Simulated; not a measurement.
**DyPd2F: what a guessed cell relaxes into**

Aim: relax a trial structure of DyPd2F and see where it ends.

Method: DFT PBE, scalar-relativistic, plane waves, PAW; 4f electrons in the core of a trivalent norm-conserving potential.

### Step 1. The structure to begin with

The structure is trigonal, space group P3m1 (No. 156). Conventional cell: a = 4.165 Å, b = 4.165 Å, c = 4.662 Å, α = 90.00°, β = 90.00°, γ = 120.00°. Dy (site symmetry 3m) has 2 F at 2.18 to 2.48 Å in its first shell of neighbours. F (site symmetry 3m) has 2 Dy at 2.18 to 2.48 Å in its first shell of neighbours.

Coordinates:

```
CELL_PARAMETERS angstrom
4.16462 0.00000 0.00000
-2.08231 3.60666 0.00000
0.00000 0.00000 4.66194
ATOMIC_POSITIONS crystal
Dy 0.00000 0.00000 0.47533
Pd 0.66667 0.33333 0.68670
Pd 0.66667 0.33333 0.15298
F 0.00000 0.00000 0.94355
```

The cell is invented: random cell by space group and Wyckoff sites (P3m1, No. 156). Its size is a rough estimate.

### Step 2. The guess as it stands, on a coarse mesh

input.yaml reads:

```yaml
crystal:
  lattice:
    - [4.16461687, 0.0, 0.0]
    - [-2.08230844, 3.60666401, 0.0]
    - [0.0, 0.0, 4.66193643]
  atoms:
    - { symbol: Dy, position: [0.0, 0.0, 0.47533451] }
    - { symbol: Pd, position: [0.66666667, 0.33333333, 0.68670111] }
    - { symbol: Pd, position: [0.66666667, 0.33333333, 0.1529842] }
    - { symbol: F, position: [0.0, 0.0, 0.943546] }
basis:
  ecutwfc: 630
kpoints:
  mp_grid: { grid: [6, 6, 4] }
hamiltonian:
  xc: pbe
  pseudopotentials:
    kind: paw
    paw: { Dy: "pseudopotentials/pbe/nc/lanthanide_3plus/Dy.nc.paw" }
scf:
  occupations: { method: gaussian, width: 0.1 }
  lower_state_search: "off"
output:
  forces: true
  stress: true
  eigenvalues: true
```

The run is started by

```sh
$ dft run input.yaml --threads 1 --pin off --max-ram 2560MiB --backend cpu --events-out ev --progress --plain --runs-dir out
```

Log (excerpt; [...] marks lines left out):

```text
[...]
SCF converged after 13 iterations
Free energy (F): -15934.866052 eV
[...]
E sigma→0 (E₀):  -15934.860788 eV
Entropy (-TS):   -0.010529 eV (-2.632 meV/atom)
Fermi energy:    13.200276 eV
[...]
--- Forces (eV/Å), atoms counted from 1 ---
  atom   1  Dy     0.00000000    -0.00000000    -1.51393867
  atom   2  Pd    -0.00000000     0.00000000    -3.73813545
  atom   3  Pd     0.00000000     0.00000000     4.86932672
  atom   4  F      0.00000000    -0.00000000     0.38275917
[...]
--- Stress (GPa, compression-positive) ---
       18.681345       0.000000       0.000000
        0.000000      18.681345       0.000000
        0.000000       0.000000      44.315104
  P = ⅓ Tr σ = 27.2259 GPa (272.259 kbar)
--- Band table (eV; the first three rows and the last of 24) ---
[...]
```

Run time: 12 s. Hardware: 1 thread of Intel Xeon at 2.70GHz, shared host; peak memory 0.37 GiB.

Read-out: pressure 27.2 GPa, largest force 4.87 eV/Å, gap on this mesh none (metal). A cheap, loose relaxation comes first.

### Step 3. Spin check on a coarse mesh

input.yaml, as its differences from that of step 2:

```diff
@@ -7,4 +7,4 @@
     - { symbol: Dy, position: [0.0, 0.0, 0.47533451] }
-    - { symbol: Pd, position: [0.66666667, 0.33333333, 0.68670111] }
-    - { symbol: Pd, position: [0.66666667, 0.33333333, 0.1529842] }
+    - { symbol: Pd, position: [0.66666667, 0.33333333, 0.68670111], spin: 1.0 }
+    - { symbol: Pd, position: [0.66666667, 0.33333333, 0.1529842], spin: 1.0 }
     - { symbol: F, position: [0.0, 0.0, 0.943546] }
@@ -26 +26,4 @@
   eigenvalues: true
+  populations: true
+magnetization:
+  spin_polarized: true
```

The run is started by

```sh
$ dft run input.yaml --threads 1 --pin off --max-ram 2560MiB --backend cpu --events-out ev --progress --plain --runs-dir out
```

Log (excerpt; [...] marks lines left out):

```text
[...]
SCF converged after 16 iterations
Magnetization: -0.0000 μB (27.0000 up, 27.0000 down)
Absolute magnetization: 0.0000 μB (∫|ρ↑−ρ↓|, with the PAW one-centre terms)
Spin contamination: 0.0000 ħ² per cell (⟨S²⟩ above its minimum at these occupations)
[...]
       18.681372       0.000000       0.000000
        0.000000      18.681372       0.000000
        0.000000       0.000000      44.315157
  P = ⅓ Tr σ = 27.2260 GPa (272.260 kbar)
--- Band table (eV; the first three rows and the last of 48) ---
[...]
--- Löwdin populations: 4 sites ---
  site symbol       q [e]    m [muB]
     0     Dy     11.2953     0.0000
     1     Pd     17.3045    -0.0000
     2     Pd     17.3880    -0.0000
     3      F      7.4740    -0.0000
  spilling = 0.009968 (of n_electrons = 54.000000)
```

Run time: 28 s. Hardware: 1 thread of Intel Xeon at 2.70GHz, shared host; peak memory 0.45 GiB.

Site by site:

```
atom  Löwdin electrons
 Dy1             11.30
 Pd2             17.30
 Pd3             17.39
  F4              7.47
```

The Löwdin counts miss 0.54 of the 54 electrons, which the atomic orbitals do not span, so they are no charges.

The same cell is solved with trial moments on Pd. The largest site moment that stays is 0.00 μB and the cell's total 0.00 μB. The workflow keeps spin only above 0.25 μB on a site, so the next run goes without spin.

(Continued in part 2 of 3.)
